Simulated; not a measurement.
# Sr2AlO: from a guess to a relaxed structure, part 2 of 3

Aim: relax a trial structure of Sr2AlO and see where it ends.

DFT PBE, scalar-relativistic, plane waves, PAW. Earlier steps stand in the parts before.

## (4) Coarse relaxation

The input, input.yaml:

```yaml
crystal:
  lattice:
    - [3.52871077, 0.0, 0.0]
    - [-1.76435539, 3.05595317, 0.0]
    - [0.0, 0.0, 8.60100538]
  atoms:
    - { symbol: Sr, position: [0.0, 0.0, 0.71834835] }
    - { symbol: Sr, position: [0.0, 0.0, 0.28165165] }
    - { symbol: Al, position: [0.0, 0.0, 0.0] }
    - { symbol: O, position: [0.0, 0.0, 0.5] }
basis:
  ecutwfc: 420
kpoints:
  mp_grid: { grid: [6, 6, 2] }
hamiltonian:
  xc: pbe
scf:
  occupations: { method: gaussian, width: 0.1 }
  lower_state_search: "off"
output:
  forces: true
  stress: true
  eigenvalues: true
relax:
  adjacent_minimum: "off"
  f_tol: 0.04
  max_steps: 70
  cell: { stress_tol: 0.4 }
```

Started as:

```bash
$ dft run input.yaml --threads 1 --pin off --max-ram 2560MiB --backend cpu --events-out ev --progress --plain --runs-dir out
```

The program printed:

```text
Warning: RAYON_NUM_THREADS=1 ignored (pool sized by the plan → 1); use --threads N
Engine: dft, aarch64-unknown-linux-gnu
Pseudopotentials: kind: paw
Pseudopotential: Sr, paw, valence charge 10, recommended cutoff 420 eV (normal), Sr.paw
Pseudopotential: Al, paw, valence charge 3, recommended cutoff 420 eV (normal), Al.paw
Pseudopotential: O, paw, valence charge 6, recommended cutoff 420 eV (normal), O.paw
Functional definition: PBE
  parameter kappa = 0.804
  parameter beta = 0.06672455060314922
  exchange = pbe_x(kappa = kappa, mu = beta*pi^2/3)
  correlation = pbe_c(beta = beta)
Crystal: 4 atoms, lattice volume = 92.750 Å³
Basis set: ecut = 420 eV, 1811 PW (Γ), exchange–correlation on 48×48×120 points (8 copies of the dense FFT grid, shifted against one another)
Bands: 19, of which v1, the nominal top of the filled ones, is band 15 counted from 1 (14 counted from 0)
Symmetry: 24 space group operations
Space group: P6/mmm (ITA 191), of the structure as read, at distance tolerance 4.5e-5 Å
k-points: 14 of 72
Non-local potential: Sr, projectors of the file, l = 0: 3, l = 1: 2, l = 2: 2
Non-local potential: Al, projectors of the file, l = 0: 2, l = 1: 2, l = 2: 1
Non-local potential: O, projectors of the file, l = 0: 2, l = 1: 2, l = 2: 1
PAW form: soft (Blöchl's): semilocal exchange-correlation on the pseudo side does not see the compensation charge
PAW one-centre angular grid: Sr, 110 points (default); XC on 64 Gauss nodes
PAW one-centre angular grid: Al, 110 points (default); XC on 64 Gauss nodes
PAW one-centre angular grid: O, 110 points (default); XC on 64 Gauss nodes
Initial density: superposition of atomic densities (neutral atoms: chi_scale 0, normalization atom), corrected by the library's trained network
Initial wavefunctions: pseudopotential atomic-orbital guess
Functional: x = pbe(κ = 0.804, μ = 0.2195149727645171), c = pbe(β = 0.06672455060314922)
SCF iter   1: F=—  HF=-8188.286227 eV  |F-HF|=—  |Δ(HF+E_count)|=         —  Δρ=1.69e-2  dr2=9.63e-1  ethr=1.77e-3  ⟨swp⟩=7.5  Hψ=1783  notcnv=0
preconditioner: auto → Resta (q_TF=auto, 2.248 Å⁻¹)  ε∞=3.4  [insulator: Δε(μ)=0.115 eV  Ē_g=11.914 eV  σ=0.100 eV  W_gap=0.56  n_scr=24 (ndim 8)  ℏωp=18.5 eV  f_vac=0.000  D(μ)=2.49/eV (n_scr^D=24)  ε∞_Penn≈3.4]
SCF iter   2: F=—  HF=-8188.173038 eV  |F-HF|=—  |Δ(HF+E_count)|=   1.13e-1  Δρ=1.52e-2  dr2=2.06e-1  ethr=1.77e-3  ⟨swp⟩=3.0  Hψ=563  notcnv=0  defer=1
SCF iter   3: F=—  HF=-8188.140013 eV  |F-HF|=—  |Δ(HF+E_count)|=   3.30e-2  Δρ=5.08e-3  dr2=2.45e-2  ethr=7.09e-4  ⟨swp⟩=2.4  Hψ=489  notcnv=0  defer=1
SCF iter   4: F=—  HF=-8188.134578 eV  |F-HF|=—  |Δ(HF+E_count)|=   5.43e-3  Δρ=2.23e-3  dr2=4.45e-3  ethr=8.46e-5  ⟨swp⟩=2.2  Hψ=356  notcnv=0  defer=1
SCF iter   5: F=—  HF=-8188.133919 eV  |F-HF|=—  |Δ(HF+E_count)|=   6.59e-4  Δρ=5.57e-4  dr2=3.12e-4  ethr=1.54e-5  ⟨swp⟩=2.0  Hψ=386  notcnv=0  defer=1
SCF iter   6: F=—  HF=-8188.134013 eV  |F-HF|=—  |Δ(HF+E_count)|=   9.43e-5  Δρ=1.13e-4  dr2=3.18e-5  ethr=1.08e-6  ⟨swp⟩=2.5  Hψ=389  notcnv=0  defer=1
SCF iter   7: F=—  HF=-8188.133858 eV  |F-HF|=—  |Δ(HF+E_count)|=   1.55e-4  Δρ=2.18e-5  dr2=6.84e-7  ethr=1.10e-7  ⟨swp⟩=2.4  Hψ=405  notcnv=0  defer=1
SCF iter   8: F=-8188.133858 eV  HF=-8188.133858 eV  |F-HF|=9.99e-9  |Δ(HF+E_count)|=   2.89e-7  Δρ=3.86e-6  dr2=1.28e-8  ethr=3.45e-10  ⟨swp⟩=8.0  Hψ=1523  notcnv=0
SCF 1 converged in 8 iterations: F = -8188.133858 eV  dr2 = 1.28e-8
relax step   1: F+E_penalty+E_count = -8188.13385818 eV  Δ(F+E_penalty+E_count) = +0.000e0 eV  max|allowed force component| = 7.341e-1 eV/Å  Δτ_max = 0.0000 Å  P = +25.609 GPa  Ω = 92.750 Å³  (8 SCF iters, dr2 threshold 1.00e-7 eV, accepted)
Crystal: 4 atoms, lattice volume = 98.782 Å³
Basis set: ecut = 420 eV, 1897 PW (Γ), exchange–correlation on 48×48×120 points (8 copies of the dense FFT grid, shifted against one another)
Initial density: handed on by an earlier stage of this run
Initial wavefunctions: those handed on with the density
iter 1 solved again at ethr=1.64e-3 eV; its pass at ethr=3.10e-3 eV (dr2=4.75e-1 eV) is discarded
SCF iter   1: F=—  HF=-8189.822332 eV  |F-HF|=—  |Δ(HF+E_count)|=         —  Δρ=9.23e-3  dr2=4.76e-1  ethr=1.64e-3  ⟨swp⟩=1.0  Hψ=1864  notcnv=0
preconditioner: auto → Kerker (q_TF=auto, 2.224 Å⁻¹)  [metal: Δε(μ)=0.061 eV  Ē_g=4.645 eV  σ=0.100 eV  W_gap=0.33  n_scr=24 (ndim 8)  ℏωp=12.4 eV  f_vac=0.000  D(μ)=1.92/eV (n_scr^D=4)]
SCF iter   2: F=—  HF=-8189.777085 eV  |F-HF|=—  |Δ(HF+E_count)|=   4.52e-2  Δρ=5.49e-3  dr2=2.05e-1  ethr=1.64e-3  ⟨swp⟩=1.0  Hψ=266  notcnv=0
SCF iter   3: F=—  HF=-8189.747264 eV  |F-HF|=—  |Δ(HF+E_count)|=   2.98e-2  Δρ=5.68e-3  dr2=8.66e-2  ethr=7.06e-4  ⟨swp⟩=2.4  Hψ=453  notcnv=0
SCF iter   4: F=—  HF=-8189.736150 eV  |F-HF|=—  |Δ(HF+E_count)|=   1.11e-2  Δρ=2.02e-3  dr2=1.58e-2  ethr=2.99e-4  ⟨swp⟩=2.1  Hψ=384  notcnv=0
SCF iter   5: F=—  HF=-8189.731998 eV  |F-HF|=—  |Δ(HF+E_count)|=   4.15e-3  Δρ=7.52e-4  dr2=5.39e-4  ethr=5.46e-5  ⟨swp⟩=2.0  Hψ=413  notcnv=0
SCF iter   6: F=—  HF=-8189.732170 eV  |F-HF|=—  |Δ(HF+E_count)|=   1.72e-4  Δρ=1.88e-4  dr2=1.04e-4  ethr=1.86e-6  ⟨swp⟩=2.1  Hψ=426  notcnv=0
SCF iter   7: F=—  HF=-8189.731911 eV  |F-HF|=—  |Δ(HF+E_count)|=   2.59e-4  Δρ=5.73e-5  dr2=8.23e-6  ethr=3.60e-7  ⟨swp⟩=2.6  Hψ=431  notcnv=0
SCF iter   8: F=—  HF=-8189.731914 eV  |F-HF|=—  |Δ(HF+E_count)|=   2.42e-6  Δρ=1.51e-5  dr2=8.05e-7  ethr=2.84e-8  ⟨swp⟩=2.0  Hψ=330  notcnv=0
SCF iter   9: F=-8189.731913 eV  HF=-8189.731913 eV  |F-HF|=1.91e-8  |Δ(HF+E_count)|=   1.30e-8  Δρ=4.24e-6  dr2=3.71e-8  ethr=1.38e-9  ⟨swp⟩=7.6  Hψ=1363  notcnv=0
SCF 2 converged in 9 iterations: F = -8189.731913 eV  dr2 = 3.71e-8
relax step   2: F+E_penalty+E_count = -8189.73191347 eV  Δ(F+E_penalty+E_count) = -1.598e0 eV  max|allowed force component| = 2.956e-2 eV/Å  Δτ_max = 0.0210 Å  P = +18.183 GPa  Ω = 98.782 Å³  energy of the carried Pulay correction = -4.870e-3 eV  (9 SCF iters, dr2 threshold 4.00e-7 eV, accepted)
Crystal: 4 atoms, lattice volume = 105.841 Å³
Basis set: ecut = 420 eV, 2023 PW (Γ), exchange–correlation on 48×48×120 points (8 copies of the dense FFT grid, shifted against one another)
iter 1 solved again at ethr=1.64e-3 eV; its pass at ethr=3.10e-3 eV (dr2=4.75e-1 eV) is discarded
SCF iter   1: F=—  HF=-8190.858478 eV  |F-HF|=—  |Δ(HF+E_count)|=         —  Δρ=8.09e-3  dr2=4.82e-1  ethr=1.64e-3  ⟨swp⟩=1.0  Hψ=1830  notcnv=0
preconditioner: auto → Kerker (q_TF=auto, 2.199 Å⁻¹)  [metal: Δε(μ)=0.030 eV  Ē_g=4.326 eV  σ=0.100 eV  W_gap=0.17  n_scr=24 (ndim 8)  ℏωp=12.0 eV  f_vac=0.000  D(μ)=2.84/eV (n_scr^D=24)]
SCF iter   2: F=—  HF=-8190.818215 eV  |F-HF|=—  |Δ(HF+E_count)|=   4.03e-2  Δρ=4.74e-3  dr2=1.77e-1  ethr=1.64e-3  ⟨swp⟩=1.1  Hψ=267  notcnv=0
SCF iter   3: F=—  HF=-8190.798008 eV  |F-HF|=—  |Δ(HF+E_count)|=   2.02e-2  Δρ=5.19e-3  dr2=7.97e-2  ethr=6.10e-4  ⟨swp⟩=2.1  Hψ=460  notcnv=0
SCF iter   4: F=—  HF=-8190.787560 eV  |F-HF|=—  |Δ(HF+E_count)|=   1.04e-2  Δρ=1.71e-3  dr2=1.34e-2  ethr=2.75e-4  ⟨swp⟩=2.0  Hψ=320  notcnv=0
SCF iter   5: F=—  HF=-8190.784254 eV  |F-HF|=—  |Δ(HF+E_count)|=   3.31e-3  Δρ=7.22e-4  dr2=7.58e-4  ethr=4.63e-5  ⟨swp⟩=2.1  Hψ=397  notcnv=0
SCF iter   6: F=—  HF=-8190.784369 eV  |F-HF|=—  |Δ(HF+E_count)|=   1.15e-4  Δρ=1.99e-4  dr2=7.73e-5  ethr=2.61e-6  ⟨swp⟩=2.4  Hψ=478  notcnv=0
SCF iter   7: F=—  HF=-8190.784034 eV  |F-HF|=—  |Δ(HF+E_count)|=   3.35e-4  Δρ=5.44e-5  dr2=6.05e-6  ethr=2.66e-7  ⟨swp⟩=2.0  Hψ=433  notcnv=0
SCF iter   8: F=—  HF=-8190.784039 eV  |F-HF|=—  |Δ(HF+E_count)|=   4.45e-6  Δρ=1.49e-5  dr2=7.38e-7  ethr=2.09e-8  ⟨swp⟩=2.1  Hψ=349  notcnv=0
SCF iter   9: F=-8190.784039 eV  HF=-8190.784039 eV  |F-HF|=3.27e-8  |Δ(HF+E_count)|=   1.52e-7  Δρ=4.05e-6  dr2=5.29e-8  ethr=1.38e-9  ⟨swp⟩=7.0  Hψ=1367  notcnv=0
SCF 3 converged in 9 iterations: F = -8190.784039 eV  dr2 = 5.29e-8
relax step   3: F+E_penalty+E_count = -8190.78403867 eV  Δ(F+E_penalty+E_count) = -1.052e0 eV  max|allowed force component| = 3.153e-1 eV/Å  Δτ_max = 0.0300 Å  P = +11.837 GPa  Ω = 105.841 Å³  energy of the carried Pulay correction = -1.019e-2 eV  (9 SCF iters, dr2 threshold 4.00e-7 eV, accepted)
[... from here on, the SCF cycles and remarks between the steps are left out ...]
relax step   4: F+E_penalty+E_count = -8191.48981284 eV  Δ(F+E_penalty+E_count) = -7.058e-1 eV  max|allowed force component| = 2.641e-1 eV/Å  Δτ_max = 0.0407 Å  P = +6.622 GPa  Ω = 115.965 Å³  energy of the carried Pulay correction = -1.721e-2 eV  (9 SCF iters, dr2 threshold 4.00e-7 eV, accepted)
relax step   5: F+E_penalty+E_count = -8191.89607101 eV  Δ(F+E_penalty+E_count) = -4.063e-1 eV  max|allowed force component| = 1.622e-1 eV/Å  Δτ_max = 0.0424 Å  P = +2.010 GPa  Ω = 131.972 Å³  energy of the carried Pulay correction = -2.703e-2 eV  (8 SCF iters, dr2 threshold 4.00e-7 eV, accepted)
relax step   6: F+E_penalty+E_count = -8191.95296479 eV  Δ(F+E_penalty+E_count) = -5.689e-2 eV  max|allowed force component| = 8.879e-2 eV/Å  Δτ_max = 0.0260 Å  P = +0.096 GPa  Ω = 140.739 Å³  energy of the carried Pulay correction = -3.185e-2 eV  (9 SCF iters, dr2 threshold 4.00e-7 eV, accepted)
relax step   7: F+E_penalty+E_count = -8191.95445897 eV  Δ(F+E_penalty+E_count) = -1.494e-3 eV  max|allowed force component| = 4.277e-2 eV/Å  Δτ_max = 0.0068 Å  P = -0.029 GPa  Ω = 141.154 Å³  energy of the carried Pulay correction = -3.207e-2 eV  (7 SCF iters, dr2 threshold 4.00e-7 eV, accepted)
relax step   8: F+E_penalty+E_count = -8191.95474485 eV  Δ(F+E_penalty+E_count) = -2.859e-4 eV  max|allowed force component| = 1.563e-2 eV/Å  Δτ_max = 0.0040 Å  P = +0.026 GPa  Ω = 141.015 Å³  energy of the carried Pulay correction = -3.200e-2 eV  (7 SCF iters, dr2 threshold 1.14e-7 eV, accepted)
relax step   9: F+E_penalty+E_count = -8192.27015785 eV  Δ(F+E_penalty+E_count) = -3.154e-1 eV  max|allowed force component| = 4.824e-2 eV/Å  Δτ_max = 0.0000 Å  P = +2.231 GPa  Ω = 141.015 Å³  stress off target by 3.38e0 GPa  SCF on the basis re-selected at this cell (its energy is not comparable with the rows above)  (8 SCF iters)
relax step  10: F+E_penalty+E_count = -8192.36237728 eV  Δ(F+E_penalty+E_count) = -9.222e-2 eV  max|allowed force component| = 7.435e-3 eV/Å  Δτ_max = 0.0210 Å  P = +0.963 GPa  Ω = 152.101 Å³  energy of the carried Pulay correction = -8.408e-3 eV  (9 SCF iters, dr2 threshold 4.00e-7 eV, accepted)
relax step  11: F+E_penalty+E_count = -8192.37987863 eV  Δ(F+E_penalty+E_count) = -1.750e-2 eV  max|allowed force component| = 6.446e-2 eV/Å  Δτ_max = 0.0153 Å  P = +0.158 GPa  Ω = 163.593 Å³  energy of the carried Pulay correction = -2.193e-2 eV  (8 SCF iters, dr2 threshold 4.00e-7 eV, accepted)
relax step  12: F+E_penalty+E_count = -8192.38101028 eV  Δ(F+E_penalty+E_count) = -1.132e-3 eV  max|allowed force component| = 7.247e-3 eV/Å  Δτ_max = 0.0014 Å  P = +0.019 GPa  Ω = 163.706 Å³  energy of the carried Pulay correction = -2.206e-2 eV  (6 SCF iters, dr2 threshold 4.00e-7 eV, accepted)
Basis set: ecut = 420 eV, 3163 PW (Γ), exchange–correlation on 60×60×150 points (8 copies of the dense FFT grid, shifted against one another)
iter 1 solved again at ethr=8.84e-7 eV; its pass at ethr=3.10e-3 eV (dr2=2.56e-4 eV) is discarded
SCF iter   1: F=—  HF=-8192.406905 eV  |F-HF|=—  |Δ(HF+E_count)|=         —  Δρ=7.19e-4  dr2=1.71e-4  ethr=8.84e-7  ⟨swp⟩=3.1  Hψ=2557  notcnv=0
preconditioner: auto → Resta (q_TF=auto, 2.045 Å⁻¹)  ε∞=8.5  [insulator: Δε(μ)=0.132 eV  Ē_g=3.523 eV  σ=0.100 eV  W_gap=0.65  n_scr=24 (ndim 8)  ℏωp=9.6 eV  f_vac=0.000  D(μ)=3.15/eV (n_scr^D=24)  ε∞_Penn≈8.5]
SCF iter   2: F=—  HF=-8192.407272 eV  |F-HF|=—  |Δ(HF+E_count)|=   3.67e-4  Δρ=3.55e-4  dr2=1.04e-4  ethr=5.89e-7  ⟨swp⟩=2.0  Hψ=429  notcnv=0
SCF iter   3: F=—  HF=-8192.407355 eV  |F-HF|=—  |Δ(HF+E_count)|=   8.28e-5  Δρ=2.01e-4  dr2=9.66e-6  ethr=3.58e-7  ⟨swp⟩=2.0  Hψ=312  notcnv=0
SCF iter   4: F=—  HF=-8192.407636 eV  |F-HF|=—  |Δ(HF+E_count)|=   2.81e-4  Δρ=8.88e-5  dr2=2.21e-6  ethr=3.33e-8  ⟨swp⟩=2.0  Hψ=428  notcnv=0
SCF iter   5: F=—  HF=-8192.407644 eV  |F-HF|=—  |Δ(HF+E_count)|=   8.06e-6  Δρ=2.00e-5  dr2=1.34e-7  ethr=7.63e-9  ⟨swp⟩=2.0  Hψ=428  notcnv=0
SCF iter   6: F=—  HF=-8192.407644 eV  |F-HF|=—  |Δ(HF+E_count)|=   4.86e-7  Δρ=2.04e-6  dr2=4.35e-9  ethr=4.61e-10  ⟨swp⟩=2.0  Hψ=434  notcnv=0
SCF iter   7: F=-8192.407644 eV  HF=-8192.407644 eV  |F-HF|=1.82e-11  |Δ(HF+E_count)|=   6.00e-9  Δρ=2.81e-7  dr2=3.15e-10  ethr=8.83e-12  ⟨swp⟩=6.1  Hψ=1195  notcnv=0
SCF 13 converged in 7 iterations: F = -8192.407644 eV  dr2 = 3.15e-10
relax step  13: F+E_penalty+E_count = -8192.40764450 eV  Δ(F+E_penalty+E_count) = -2.663e-2 eV  max|allowed force component| = 8.165e-3 eV/Å  Δτ_max = 0.0000 Å  P = +0.140 GPa  Ω = 163.706 Å³  stress off target by 1.72e-1 GPa  SCF on the basis re-selected at this cell (its energy is not comparable with the rows above)  (7 SCF iters)
basis re-selected at this cell: Δ(F+E_penalty+E_count) = -2.663e-2 eV, ΔP = +0.121 GPa vs the last step (what re-selecting the basis moved, of the pressure what is left beyond the Pulay correction that the steps carried, after the strain that the cell walked since its last selection, with what the two solves' SCF thresholds leave and, on support functions, any second-order correction that the steps lacked; it is no measure of the basis error at this ecutwfc). The dense FFT grid was sized anew with the basis: this SCF ran on 30×30×75 points, the steps before it on 27×27×72, so part of this shift can come from that change (see relax.cell in the input reference). This SCF's stress stands 1.72e-1 GPa from its target on what of the cell is left free (relax.cell.stress_tol is 4.00e-1 GPa) and its largest allowed force component is 8.16e-3 eV/Å (relax.f_tol is 4.00e-2 eV/Å): within both
SCF converged after 7 iterations
Free energy (F): -8192.407644 eV
Harris-Foulkes:  -8192.407644 eV  (|F-HF|=1.82e-11)
Internal energy: -8192.391891 eV  (E = F + TS)
E sigma→0 (E₀):  -8192.399768 eV
Entropy (-TS):   -0.015754 eV (-3.938 meV/atom)
Fermi energy:    3.305198 eV
--- Per-component energies (eV) ---
  E_band       = -309.708788
  E_kinetic    = 681.332829
  E_local      = -2768.990233  (includes V_loc(G=0)·N_el)
  E_nonlocal   = 463.623468
  E_hartree    = 937.372257
  E_xc         = -455.410131
  E_vxc        = -440.715810  (∫ρ·V_xc dr)
  E_paw        = -6014.010101  (= ΣΔE_a)
  E_vpaw       = -119.705863  (= ΣTr[D̂ρ^β])
  E_aug_tail   = 0.002403  (compensation charges beyond the density's cutoff)
  E_ewald      = -1036.312383
  E_smearing   = -0.015754  (= −TS)
  E_closure    = -0.000000  (closes the sum)
  Σ components = -8192.407644   (vs F -8192.407644, Δ=0.00e0)
--- Forces (eV/Å), atoms counted from 1 ---
  atom   1  Sr     0.00000000    -0.00000000    -0.00816490
  atom   2  Sr    -0.00000000     0.00000000     0.00816490
  atom   3  Al     0.00000000    -0.00000000     0.00000000
  atom   4  O      0.00000000     0.00000000     0.00000000
  max |Σ_I F_I| component: 2.52e-32 eV/Å
--- Stress (GPa, compression-positive) ---
        0.124520       0.000000      -0.000000
        0.000000       0.124520      -0.000000
       -0.000000      -0.000000       0.172427
  P = ⅓ Tr σ = 0.1405 GPa (1.405 kbar)
--- Band table (eV; the first three rows and the last of 14) ---
  k-point 0: bands = ["-32.0827", "-32.0720", "-15.4931", "-14.1604", "-14.1604", "-14.1482", "-14.1482", "-14.1325", "-11.1327", "-1.7772", "0.6950", "1.6223", "1.6223", "1.8794", "2.0730", "3.9713", "6.5686", "6.5686", "6.7054"]
  k-point 1: bands = ["-32.0827", "-32.0720", "-15.4926", "-14.1604", "-14.1604", "-14.1482", "-14.1482", "-14.1339", "-11.1307", "-1.8480", "1.2797", "1.2887", "1.6228", "1.6228", "2.4078", "3.4105", "6.5868", "6.5868", "6.6849"]
  k-point 2: bands = ["-32.0794", "-32.0687", "-15.4850", "-14.2109", "-14.1980", "-14.1722", "-14.1599", "-14.1260", "-11.1265", "-1.5199", "0.8222", "1.3541", "1.5868", "2.1406", "2.5909", "4.2389", "5.4888", "6.1261", "6.1315"]
  k-point 13: bands = ["-32.0675", "-32.0570", "-15.4559", "-14.2984", "-14.2984", "-14.2844", "-14.2844", "-14.1049", "-11.1037", "-0.1628", "1.1066", "1.1066", "1.4747", "3.1172", "3.1172", "4.1110", "4.6464", "4.6464", "5.6283"]
--- Relaxed structure (11 steps of the walk, 11 accepted, 2 SCFs on fresh bases) ---
  F+E_penalty+E_count = -8192.40764450 eV   max|allowed force component| = 8.165e-3 eV/Å   (the final SCF, on the basis selected at the relaxed cell)
  cell:  # Å, volume = 163.7061 Å³
    - [4.1778203098371085, 3.4177719580284265e-9, -2.8933465439323104e-17]
    - [-2.088910157878431, 3.6180985190566237, 1.4466732740160158e-17]
    - [-7.052345972871044e-17, 1.4752267471640821e-33, 10.83015578033614]
  atoms:
    - { symbol: Sr, position: [1.0938900768652526e-18, -1.033323592866097e-27, 0.6940944519808991] }
    - { symbol: Sr, position: [-1.0938900768652572e-18, 1.033323588578457e-27, 0.3059055480191008] }
    - { symbol: Al, position: [4.607467214169483e-33, 1.9232855019161214e-35, -2.0168845377199467e-19] }
    - { symbol: O, position: [0.0, -1.4945215374325704e-35, 0.5000000000000001] }
```

Wall time 31 s (1 thread of Arm Neoverse V1, shared host); peak memory 0.39 GiB.

Step by step:

| step | energy from step 1 (eV/cell) | largest force component (eV/Å) | pressure (GPa) | volume (Å³) |
| --- | --- | --- | --- | --- |
| 1 | 0.0000 | 0.7341 | 25.61 | 92.75 |
| 2 | -1.5981 | 0.0296 | 18.18 | 98.78 |
| 3 | -2.6502 | 0.3153 | 11.84 | 105.84 |
| 4 | -3.3560 | 0.2641 | 6.62 | 115.97 |
| 5 | -3.7622 | 0.1622 | 2.01 | 131.97 |
| 6 | -3.8191 | 0.0888 | 0.10 | 140.74 |
| 7 | -3.8206 | 0.0428 | -0.03 | 141.15 |
| 8 | -3.8209 | 0.0156 | 0.03 | 141.02 |
| 9 | -4.1363 | 0.0482 | 2.23 | 141.02 |
| 10 | -4.2285 | 0.0074 | 0.96 | 152.10 |
| 11 | -4.2460 | 0.0645 | 0.16 | 163.59 |
| 12 | -4.2472 | 0.0072 | 0.02 | 163.71 |
| 13 | -4.2738 | 0.0082 | 0.14 | 163.71 |

Step 1 is the start. Steps 9, 13 each repeat the geometry before them on a plane-wave basis chosen anew, so the energy can jump there without any move.

|  | before | after | change |
| --- | --- | --- | --- |
| a (Å) | 3.529 | 4.178 | +18.4 % |
| b (Å) | 3.529 | 4.178 | +18.4 % |
| c (Å) | 8.601 | 10.830 | +25.9 % |
| volume (Å³/atom) | 23.19 | 40.93 | +76.5 % |
| shortest distance (Å) | 1.878 | 2.102 | +11.9 % |
| space group (0.01 Å) | P6/mmm | P6/mmm | same |

The run keeps the 24 symmetry operations of the start, so it could not have lowered the symmetry.

## (5) Spin check on a coarse mesh

The input, input.yaml:

```yaml
crystal:
  lattice:
    - [4.1778203098, 0.0, 0.0]
    - [-2.0889101549, 3.6180985208, 0.0]
    - [0.0, 0.0, 10.8301557803]
  atoms:
    - { symbol: Sr, position: [0.0, 0.0, 0.694094452] }
    - { symbol: Sr, position: [0.0, 0.0, 0.305905548] }
    - { symbol: Al, position: [0.0, 0.0, 0.0] }
    - { symbol: O, position: [0.0, 0.0, 0.5], spin: 1.0 }
basis:
  ecutwfc: 420
kpoints:
  mp_grid: { grid: [6, 6, 2] }
hamiltonian:
  xc: pbe
scf:
  occupations: { method: gaussian, width: 0.1 }
  lower_state_search: "off"
output:
  forces: true
  stress: true
  eigenvalues: true
  populations: true
magnetization:
  spin_polarized: true
```

Started as:

```bash
$ dft run input.yaml --threads 1 --pin off --max-ram 2560MiB --backend cpu --events-out ev --progress --plain --runs-dir out
```

The program printed, cut to the lines that bear on the results:

```text
[...]
SCF converged after 19 iterations
Magnetization: -0.0001 μB (14.5000 up, 14.5000 down)
Absolute magnetization: 0.0001 μB (∫|ρ↑−ρ↓|, with the PAW one-centre terms)
Spin contamination: 0.0000 ħ² per cell (⟨S²⟩ above its minimum at these occupations)
[...]
  k-point 0 ↑: bands = ["-32.0827", "-32.0720", "-15.4931", "-14.1604", "-14.1604", "-14.1482", "-14.1482", "-14.1325", "-11.1327", "-1.7772", "0.6950", "1.6223", "1.6223", "1.8795", "2.0731", "3.9713", "6.5686", "6.5686", "6.7054"]
[...]
--- Löwdin populations: 4 sites ---
  site symbol       q [e]    m [muB]
     0     Sr      8.6314    -0.0000
     1     Sr      8.6314    -0.0000
     2     Al      3.6618    -0.0000
     3      O      7.3527     0.0000
  spilling = 0.024925 (of n_electrons = 29.000000)
```

It took 13 s on 1 thread of Arm Neoverse V1, shared host; peak memory 0.41 GiB.

By site:

```csv
atom,Löwdin electrons
Sr1,8.63
Sr2,8.63
Al3,3.66
O4,7.35
```

The Löwdin counts miss 0.72 of the 29 electrons, which the atomic orbitals do not span, so they are no charges.

The same cell is solved with trial moments on O. The largest site moment that stays is 0.00 μB and the cell's total 0.00 μB. The workflow keeps spin only above 0.25 μB on a site, so the next run goes without spin.

[end of part 2 of 3]
